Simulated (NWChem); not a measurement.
## Correlation energy of trans-dichloroethylene (C₂H₂Cl₂)

SMILES: Cl/C=C/Cl
```xyz
6

Cl    -2.1351    -0.3540     0.0000
C     -0.5566     0.3678     0.0000
C      0.5566    -0.3678     0.0000
Cl     2.1351     0.3540     0.0000
H     -0.5510     1.4596     0.0000
H      0.5510    -1.4596     0.0000
```
Charge 0, spin multiplicity 1.

Program: NWChem. All single points use one geometry, from B3LYP/def2-SVP, a minimum by its harmonic frequencies.

Basis set: STO-3G. Each correlation energy counts from its own Hartree-Fock reference.

The correlated methods keep 12 core orbitals frozen. Coupled-cluster values serve here as a point of comparison, not as the truth.

Q: For the correlation energy, MP2 gives -138.7 mHa and CCSD+T(CCSD) gives -175.7 mHa. What do SCS-MP2, CR-CCSD[T], CR-CCSD(T) give?

A: SCS-MP2: -147.2 mHa; CR-CCSD[T]: -175.3 mHa; CR-CCSD(T): -175.2 mHa.
